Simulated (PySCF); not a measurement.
# C3H9GaSi: NMR shifts at several levels of theory

Aim: compute the NMR shifts of C3H9GaSi (`C1[CH2][GaH][CH2][SiH2]1`) at several levels, and see how far they spread and what each costs.

Programs: PySCF 2.14.0, with density-fitted response routines of our own. Each step states its level of theory. These are calculated values for one molecule in the gas phase, unless marked as measured. Atoms count from 0, in the outputs and in this text.

1 further run of the same task is left out (for a known fault of the program).

### 1 Starting geometry

14 atoms, charge 0, multiplicity 1; geometry from: GFN2-xTB. The atoms were then displaced at random by about 0.01 Å, so the start is not that level's minimum.

Bonds of the start (Å): C0–C1 1.55, C1–Ga2 2.07, Ga2–C3 2.01, C3–Si4 1.89, Si4–C0 1.94, C0–H5 1.05, C0–H6 1.10, C1–H7 1.11, C1–H8 1.12, Ga2–H9 1.61, C3–H10 1.10, C3–H11 1.12, Si4–H12 1.46, Si4–H13 1.48.

### 2 Relaxing the molecule at PBE0-D3(BJ)/def2-SVP

Job settings and geometry (Å):

```
{"job": {"xc": "PBE0", "basis": "def2-SVP", "d3": "d3bj", "grid": 1, "shake": 0.01, "kind": "geom"}, "charge": 0, "multiplicity": 1}
C      0.927150    -0.709150     0.771460
C      1.480910     0.606170     0.174910
Ga    -0.199920     1.692660    -0.346370
C     -1.634630     0.295640    -0.492720
Si    -0.624130    -1.284730    -0.240260
H      1.664970    -1.458880     0.817320
H      0.593130    -0.494140     1.795750
H      2.088490     0.376210    -0.725300
H      2.176090     1.098280     0.896670
H     -0.315880     3.287940    -0.516420
H     -2.199980     0.288020    -1.437200
H     -2.417640     0.406590     0.298280
H     -0.204940    -1.799150    -1.540600
H     -1.340780    -2.320530     0.536720
```

The run is started by

```bash
> OMP_NUM_THREADS=1 python probes_run.py task.json out
```

The driver reads the jobs from task.json and runs them one after another.

The log of the run:

```text
step   0  E = -2333.13541271  max force = 0.030671
step   1  E = -2333.13863120  max force = 0.011498
step   2  E = -2333.14164118  max force = 0.005837
step   3  E = -2333.14202402  max force = 0.001862
step   4  E = -2333.14211028  max force = 0.000974
step   5  E = -2333.14215459  max force = 0.000967
step   6  E = -2333.14217450  max force = 0.000559
step   7  E = -2333.14218953  max force = 0.000460
step   8  E = -2333.14220409  max force = 0.000739
step   9  E = -2333.14221598  max force = 0.000889
step  10  E = -2333.14222278  max force = 0.000486
step  11  E = -2333.14222678  max force = 0.000210
optimisation converged
```

It took 98 s on 1 thread of Arm Neoverse V2, shared host; peak memory 0.54 GiB.

Relaxation path:

```
step  energy from step 0 (eV)  largest force component (eV/Å)
   0                   0.0000                          1.5772
   1                  -0.0876                          0.5913
   2                  -0.1695                          0.3002
   3                  -0.1799                          0.0957
   4                  -0.1823                          0.0501
   5                  -0.1835                          0.0497
   6                  -0.1840                          0.0287
   7                  -0.1844                          0.0237
   8                  -0.1848                          0.0380
   9                  -0.1851                          0.0457
  10                  -0.1853                          0.0250
  11                  -0.1854                          0.0108
```

Close pairs (by a distance rule), those that changed most:

```
   bond  before (Å)  after (Å)  change (Å)
 C1–Ga2       2.068      1.990      -0.078
  C0–H5       1.053      1.104      +0.051
Si4–H12       1.460      1.501      +0.041
 Ga2–H9       1.609      1.570      -0.039
 C0–Si4       1.939      1.904      -0.035
Si4–H13       1.480      1.499      +0.019
 Ga2–C3       2.008      1.990      -0.018
  C1–H8       1.116      1.102      -0.014
```

The next job starts from the end point, and lists it.

```
                         at the end point                value
  point group (found at 0.08 Å tolerance)                   C1
rotational constants (GHz, main isotopes)  4.181, 2.073, 1.480
                        dipole moment (D)                 0.79
```

### 3 Shielding tensors: PBE0/pcSseg-1

Job settings and geometry (Å):

```
{"job": {"kind": "nmr", "xc": "PBE0", "basis": "pcSseg-1", "pop": false}, "charge": 0, "multiplicity": 1}
C      1.039295    -0.214121     0.886940
C      1.098789     1.110174     0.105704
Ga    -0.706549     1.421747    -0.671264
C     -1.584511    -0.354481    -0.487172
Si    -0.119613    -1.431964    -0.006953
H      2.037183    -0.652805     1.058864
H      0.607765    -0.045465     1.890706
H      1.782795     1.015053    -0.759920
H      1.494112     1.948148     0.702391
H     -1.314952     2.718906    -1.312569
H     -2.148264    -0.682158    -1.373368
H     -2.304202    -0.292359     0.350500
H      0.556158    -1.942597    -1.246586
H     -0.451390    -2.611367     0.856713
```

Method: GIAO PBE0/pcSseg-1 NMR shielding, non-relativistic, gas phase.

The log of the run:

```text
coarse grid: 51616 points
cycle   1  E = -2333.2015247838  dE = -2.968e-01  |g| = 1.052e+00  |ddm| = 3.440e+00
cycle   2  E = -2333.0998062802  dE =  1.017e-01  |g| = 1.279e+00  |ddm| = 1.356e+00
cycle   3  E = -2333.3227130171  dE = -2.229e-01  |g| = 8.579e-02  |ddm| = 8.960e-01
cycle   4  E = -2333.3241921477  dE = -1.479e-03  |g| = 3.596e-02  |ddm| = 1.113e-01
cycle   5  E = -2333.3244784318  dE = -2.863e-04  |g| = 5.839e-03  |ddm| = 3.592e-02
cycle   6  E = -2333.3244851141  dE = -6.682e-06  |g| = 1.163e-03  |ddm| = 5.964e-03
final grid: 107192 points
cycle   7  E = -2333.3245026072  dE = -6.175e-09  |g| = 1.213e-03  |ddm| = 3.334e-03
cycle   8  E = -2333.3245023856  dE =  2.216e-07  |g| = 1.506e-03  |ddm| = 2.943e-03
cycle   9  E = -2333.3245030036  dE = -6.179e-07  |g| = 1.851e-04  |ddm| = 1.625e-03
cycle  10  E = -2333.3245030126  dE = -9.032e-09  |g| = 8.427e-06  |ddm| = 1.963e-04
cycle  11  E = -2333.3245030126  dE = -1.501e-11  |g| = 3.016e-06  |ddm| = 1.257e-05
converged SCF energy = -2333.3245030126

GIAO shielding tensors (ppm)
atom      isotropic    diamagn.    paramagn.     s11        s22        s33       span
  0 C      175.169     251.474     -76.305    163.498    174.272    187.736     24.237
  1 C      168.277     251.847     -83.569    153.462    168.235    183.135     29.673
  2 Ga     999.336    2637.932   -1638.596    771.854    973.627   1252.526    480.673
  3 C      191.469     257.986     -66.518    160.738    193.873    219.795     59.057
  4 Si     379.673     879.374    -499.701    320.320    388.362    430.336    110.016
  5 H       29.835      29.682       0.152     24.151     27.491     37.862     13.710
  6 H       30.729      31.060      -0.331     26.035     28.104     38.049     12.014
  7 H       31.180      30.190       0.989     25.834     28.717     38.989     13.155
  8 H       29.828      29.600       0.228     24.183     27.985     37.317     13.133
  9 H       24.462      27.621      -3.158     18.754     20.283     34.350     15.595
 10 H       31.109      29.671       1.438     25.884     27.438     40.004     14.120
 11 H       32.127      30.365       1.763     26.655     28.116     41.611     14.956
 12 H       27.296      29.024      -1.728     23.576     24.965     33.346      9.770
 13 H       26.626      28.446      -1.820     22.822     24.421     32.635      9.813
```

Run time: 17 s. Hardware: 1 thread of Arm Neoverse V2, shared host; peak memory 0.88 GiB.

Shifts follow as δ = σ(reference) − σ, with reference shieldings (ppm) from runs at the same level and on the same kind of geometry: ¹H TMS 31.27, ¹³C TMS 184.4, ²⁹Si TMS 352.0, ⁷¹Ga GaH4- 1710. The references are single molecules in the gas phase. Shifts against hydride references such as AlH4− lie on their own scale. Atoms listed in one row are averaged.

```
   atoms                                                environment  σ (ppm)  δ (ppm)
      C1                                       sp3 CH2 bonded to Ga    168.3     16.1
      C0                                       sp3 CH2 bonded to Si    175.2      9.2
      C3                                sp3 CH2 bonded to Ga and Si    191.5     -7.1
      H9       hydrogen on a Ga bonded to 2 C, in a 5-membered ring    24.46     6.80
H12, H13  hydrogen on a silicon bonded to 2 C, in a 5-membered ring    26.96     4.31
  H5, H6                        hydrogen on an sp3 CH2 bonded to Si    30.28     0.98
  H7, H8                        hydrogen on an sp3 CH2 bonded to Ga    30.50     0.76
H10, H11                 hydrogen on an sp3 CH2 bonded to Ga and Si    31.62    -0.35
     Ga2                  Ga bonded to 2 C, H, in a 5-membered ring      999      711
     Si4           silicon bonded to 2 C, 2 H, in a 5-membered ring    379.7    -27.7
```

Ring of atoms C0, C1, Ga2, C3, Si4: NICS(0) -2.0, NICS(1) -2.8, NICS(1)zz -1.1 ppm (means of both faces). The ring holds saturated atoms, so no π current runs round it: these values come from its σ bonds, any local π bonds and neighbouring rings, and say nothing of aromaticity.

### 4 Nuclear shieldings: mPW1PW91/pcSseg-1

Same as in step 3 but for these lines:

```diff
@@ -1,2 +1,2 @@
-{"job": {"kind": "nmr", "xc": "PBE0", "basis": "pcSseg-1", "pop": false}, "charge": 0, "multiplicity": 1}
+{"job": {"kind": "nmr", "xc": "mPW1PW91", "basis": "pcSseg-1", "pop": false}, "charge": 0, "multiplicity": 1}
 C      1.039295    -0.214121     0.886940
```

Method: GIAO mPW1PW91/pcSseg-1 NMR shielding, non-relativistic, gas phase.

The log of the run:

```text
coarse grid: 51616 points
cycle   1  E = -2333.8724523134  dE = -2.958e-01  |g| = 1.043e+00  |ddm| = 3.440e+00
cycle   2  E = -2333.7709741442  dE =  1.015e-01  |g| = 1.271e+00  |ddm| = 1.357e+00
cycle   3  E = -2333.9934694090  dE = -2.225e-01  |g| = 8.424e-02  |ddm| = 8.946e-01
cycle   4  E = -2333.9949034115  dE = -1.434e-03  |g| = 3.477e-02  |ddm| = 1.090e-01
cycle   5  E = -2333.9951711682  dE = -2.678e-04  |g| = 5.862e-03  |ddm| = 3.493e-02
cycle   6  E = -2333.9951779035  dE = -6.735e-06  |g| = 1.186e-03  |ddm| = 5.952e-03
final grid: 107192 points
cycle   7  E = -2333.9951855470  dE = -1.551e-08  |g| = 1.239e-03  |ddm| = 3.367e-03
cycle   8  E = -2333.9951853302  dE =  2.168e-07  |g| = 1.523e-03  |ddm| = 2.973e-03
cycle   9  E = -2333.9951859564  dE = -6.262e-07  |g| = 1.922e-04  |ddm| = 1.639e-03
cycle  10  E = -2333.9951859661  dE = -9.706e-09  |g| = 8.348e-06  |ddm| = 2.022e-04
cycle  11  E = -2333.9951859661  dE = -2.274e-11  |g| = 2.934e-06  |ddm| = 1.258e-05
converged SCF energy = -2333.9951859661

GIAO shielding tensors (ppm)
atom      isotropic    diamagn.    paramagn.     s11        s22        s33       span
  0 C      174.292     251.642     -77.351    162.693    173.434    186.748     24.055
  1 C      167.441     252.029     -84.588    152.846    167.465    182.012     29.166
  2 Ga     993.984    2638.107   -1644.123    765.210    969.091   1247.651    482.441
  3 C      190.699     258.251     -67.552    160.244    193.095    218.758     58.514
  4 Si     377.839     879.504    -501.665    318.871    386.475    428.170    109.298
  5 H       29.904      29.742       0.162     24.271     27.566     37.875     13.603
  6 H       30.791      31.164      -0.373     26.145     28.172     38.055     11.910
  7 H       31.222      30.281       0.941     25.920     28.775     38.970     13.050
  8 H       29.896      29.652       0.244     24.291     28.056     37.342     13.051
  9 H       24.545      27.684      -3.139     18.839     20.369     34.428     15.589
 10 H       31.177      29.736       1.441     25.996     27.521     40.015     14.019
 11 H       32.178      30.465       1.714     26.760     28.194     41.580     14.820
 12 H       27.378      29.130      -1.751     23.677     25.050     33.408      9.731
 13 H       26.720      28.523      -1.803     22.930     24.513     32.717      9.787
```

It took 17 s on 1 thread of Arm Neoverse V2, shared host; peak memory 0.88 GiB.

In short: δ C1 16.1, C0 9.3, C3 -7.2, Ga2 709, H9 6.77, H12 4.27 ppm (means over like atoms).

### 5 NMR shieldings: WP04/pcSseg-1

Same as in step 4 but for these lines:

```diff
@@ -1,2 +1,2 @@
-{"job": {"kind": "nmr", "xc": "mPW1PW91", "basis": "pcSseg-1", "pop": false}, "charge": 0, "multiplicity": 1}
+{"job": {"kind": "nmr", "xc": "WP04", "basis": "pcSseg-1", "pop": false}, "charge": 0, "multiplicity": 1}
 C      1.039295    -0.214121     0.886940
```

With the program's defaults for keys left out, this is: GIAO WP04/pcSseg-1 NMR shielding, non-relativistic, gas phase.

The log of the run:

```text
coarse grid: 51616 points
cycle   1  E = -2350.8067993101  dE = -3.322e-01  |g| = 8.726e-01  |ddm| = 3.506e+00
cycle   2  E = -2350.5545913966  dE =  2.522e-01  |g| = 1.268e+00  |ddm| = 1.851e+00
cycle   3  E = -2350.9773885859  dE = -4.228e-01  |g| = 1.063e-01  |ddm| = 1.308e+00
cycle   4  E = -2350.9804178403  dE = -3.029e-03  |g| = 3.078e-02  |ddm| = 1.553e-01
cycle   5  E = -2350.9806278719  dE = -2.100e-04  |g| = 1.532e-02  |ddm| = 4.424e-02
cycle   6  E = -2350.9806843575  dE = -5.649e-05  |g| = 3.426e-03  |ddm| = 1.640e-02
cycle   7  E = -2350.9806873513  dE = -2.994e-06  |g| = 8.649e-04  |ddm| = 4.466e-03
final grid: 107192 points
cycle   8  E = -2350.9806783412  dE =  4.738e-08  |g| = 1.173e-03  |ddm| = 3.669e-03
cycle   9  E = -2350.9806778852  dE =  4.560e-07  |g| = 1.767e-03  |ddm| = 2.780e-03
cycle  10  E = -2350.9806786771  dE = -7.919e-07  |g| = 1.566e-04  |ddm| = 1.693e-03
cycle  11  E = -2350.9806786831  dE = -6.020e-09  |g| = 2.020e-05  |ddm| = 1.617e-04
cycle  12  E = -2350.9806786832  dE = -8.959e-11  |g| = 4.460e-06  |ddm| = 1.965e-05
converged SCF energy = -2350.9806786832

GIAO shielding tensors (ppm)
atom      isotropic    diamagn.    paramagn.     s11        s22        s33       span
  0 C      161.412     253.332     -91.919    150.730    160.421    173.086     22.357
  1 C      155.899     253.999     -98.100    144.685    155.564    167.448     22.762
  2 Ga    1043.997    2644.422   -1600.425    842.923   1034.808   1254.260    411.337
  3 C      180.132     260.253     -80.121    154.305    181.740    204.351     50.046
  4 Si     364.748     882.215    -517.467    312.594    369.886    411.762     99.168
  5 H       30.315      30.067       0.248     25.273     28.103     37.569     12.296
  6 H       31.151      32.117      -0.966     27.035     28.649     37.767     10.732
  7 H       31.482      31.207       0.275     26.732     29.223     38.491     11.759
  8 H       30.378      29.961       0.417     25.296     28.598     37.240     11.943
  9 H       25.624      28.699      -3.075     19.984     21.369     35.520     15.536
 10 H       31.632      30.206       1.426     26.998     28.182     39.717     12.719
 11 H       32.455      31.349       1.107     27.666     28.806     40.894     13.229
 12 H       28.247      30.426      -2.179     24.832     25.987     33.921      9.088
 13 H       27.641      29.342      -1.702     24.086     25.454     33.382      9.295
```

Wall time 18 s (1 thread of Arm Neoverse V2, shared host); peak memory 0.88 GiB.

Key values: δ C1 16.5, C0 11.0, C3 -7.7, Ga2 623, H9 5.94, H12 3.62 ppm (means over like atoms).

### 6 Nuclear shieldings: B97-2/pcSseg-1

Same as in step 5 but for these lines:

```diff
@@ -1,2 +1,2 @@
-{"job": {"kind": "nmr", "xc": "WP04", "basis": "pcSseg-1", "pop": false}, "charge": 0, "multiplicity": 1}
+{"job": {"kind": "nmr", "xc": "B97-2", "basis": "pcSseg-1", "pop": false}, "charge": 0, "multiplicity": 1}
 C      1.039295    -0.214121     0.886940
```

With the program's defaults for keys left out, this is: GIAO B97-2/pcSseg-1 NMR shielding, non-relativistic, gas phase.

The log of the run:

```text
coarse grid: 51616 points
cycle   1  E = -2334.2015431629  dE = -3.198e-01  |g| = 9.504e-01  |ddm| = 3.440e+00
cycle   2  E = -2334.0944321524  dE =  1.071e-01  |g| = 1.189e+00  |ddm| = 1.367e+00
cycle   3  E = -2334.3134083205  dE = -2.190e-01  |g| = 8.751e-02  |ddm| = 9.147e-01
cycle   4  E = -2334.3150871232  dE = -1.679e-03  |g| = 3.525e-02  |ddm| = 1.187e-01
cycle   5  E = -2334.3153558359  dE = -2.687e-04  |g| = 6.352e-03  |ddm| = 3.628e-02
cycle   6  E = -2334.3153637941  dE = -7.958e-06  |g| = 1.354e-03  |ddm| = 6.456e-03
final grid: 107192 points
cycle   7  E = -2334.3153736708  dE =  4.186e-08  |g| = 1.473e-03  |ddm| = 3.860e-03
cycle   8  E = -2334.3153732802  dE =  3.906e-07  |g| = 1.919e-03  |ddm| = 3.645e-03
cycle   9  E = -2334.3153742514  dE = -9.712e-07  |g| = 2.225e-04  |ddm| = 2.043e-03
cycle  10  E = -2334.3153742644  dE = -1.302e-08  |g| = 1.111e-05  |ddm| = 2.400e-04
cycle  11  E = -2334.3153742645  dE = -2.046e-11  |g| = 4.509e-06  |ddm| = 1.406e-05
converged SCF energy = -2334.3153742645

GIAO shielding tensors (ppm)
atom      isotropic    diamagn.    paramagn.     s11        s22        s33       span
  0 C      174.113     251.457     -77.345    162.794    173.132    186.412     23.618
  1 C      167.635     251.863     -84.228    153.969    167.302    181.635     27.666
  2 Ga    1010.474    2639.193   -1628.719    786.088    990.770   1254.565    468.476
  3 C      190.994     257.994     -67.000    161.717    193.127    218.137     56.421
  4 Si     384.341     879.691    -495.350    327.210    392.254    433.560    106.350
  5 H       29.954      29.768       0.186     24.391     27.645     37.825     13.434
  6 H       30.855      31.241      -0.386     26.272     28.253     38.039     11.767
  7 H       31.276      30.363       0.912     26.044     28.850     38.933     12.889
  8 H       29.959      29.674       0.285     24.429     28.133     37.315     12.887
  9 H       24.658      27.838      -3.180     18.957     20.494     34.523     15.566
 10 H       31.258      29.795       1.463     26.148     27.623     40.003     13.854
 11 H       32.242      30.552       1.690     26.903     28.286     41.537     14.634
 12 H       27.500      29.326      -1.825     23.842     25.185     33.473      9.631
 13 H       26.840      28.680      -1.840     23.095     24.644     32.782      9.688
```

Wall time 17 s (1 thread of Arm Neoverse V2, shared host); peak memory 0.88 GiB.

This run: δ C1 16.1, C0 9.6, C3 -7.3, Ga2 696, H9 6.72, H12 4.20 ppm (means over like atoms).

### 7 Shielding tensors: BHandHLYP/pcSseg-1

Same as in step 6 but for these lines:

```diff
@@ -1,2 +1,2 @@
-{"job": {"kind": "nmr", "xc": "B97-2", "basis": "pcSseg-1", "pop": false}, "charge": 0, "multiplicity": 1}
+{"job": {"kind": "nmr", "xc": "BHandHLYP", "basis": "pcSseg-1", "pop": false}, "charge": 0, "multiplicity": 1}
 C      1.039295    -0.214121     0.886940
```

Method: GIAO BHandHLYP/pcSseg-1 NMR shielding, non-relativistic, gas phase.

The log of the run:

```text
coarse grid: 51616 points
cycle   1  E = -2333.6548156962  dE = -2.393e-01  |g| = 8.071e-01  |ddm| = 3.366e+00
cycle   2  E = -2333.6583753733  dE = -3.560e-03  |g| = 7.791e-01  |ddm| = 8.315e-01
cycle   3  E = -2333.7297361258  dE = -7.136e-02  |g| = 5.500e-02  |ddm| = 4.652e-01
cycle   4  E = -2333.7301995992  dE = -4.635e-04  |g| = 7.986e-03  |ddm| = 4.854e-02
cycle   5  E = -2333.7302135319  dE = -1.393e-05  |g| = 3.419e-03  |ddm| = 1.230e-02
cycle   6  E = -2333.7302164025  dE = -2.871e-06  |g| = 9.996e-04  |ddm| = 4.107e-03
final grid: 107192 points
cycle   7  E = -2333.7302175716  dE =  1.013e-09  |g| = 1.055e-03  |ddm| = 2.224e-03
cycle   8  E = -2333.7302175174  dE =  5.417e-08  |g| = 1.151e-03  |ddm| = 1.973e-03
cycle   9  E = -2333.7302178702  dE = -3.528e-07  |g| = 2.635e-05  |ddm| = 1.022e-03
cycle  10  E = -2333.7302178703  dE = -1.555e-10  |g| = 6.629e-06  |ddm| = 3.161e-05
converged SCF energy = -2333.7302178703

GIAO shielding tensors (ppm)
atom      isotropic    diamagn.    paramagn.     s11        s22        s33       span
  0 C      175.408     250.982     -75.574    165.068    174.573    186.582     21.514
  1 C      170.312     250.561     -80.249    156.294    169.336    185.305     29.010
  2 Ga    1071.813    2637.847   -1566.035    859.932   1048.998   1306.509    446.577
  3 C      192.936     257.279     -64.343    163.648    193.969    221.193     57.546
  4 Si     384.894     877.910    -493.016    328.732    392.818    433.133    104.401
  5 H       30.125      29.807       0.318     24.483     27.754     38.139     13.657
  6 H       31.052      31.292      -0.241     26.475     28.357     38.322     11.847
  7 H       31.494      30.354       1.140     26.177     29.016     39.288     13.112
  8 H       30.179      29.731       0.448     24.488     28.267     37.781     13.292
  9 H       25.028      27.939      -2.912     19.379     20.679     35.025     15.646
 10 H       31.486      29.840       1.645     26.264     27.716     40.477     14.213
 11 H       32.478      30.583       1.895     27.086     28.463     41.886     14.800
 12 H       27.665      29.241      -1.576     23.986     25.308     33.701      9.715
 13 H       27.035      28.596      -1.561     23.213     24.795     33.097      9.884
```

It took 17 s on 1 thread of Arm Neoverse V2, shared host; peak memory 0.88 GiB.

This run: δ C1 13.7, C0 8.6, C3 -9.0, Ga2 676, H9 6.42, H12 4.09 ppm (means over like atoms).

(Continued in part 2 of 2.)
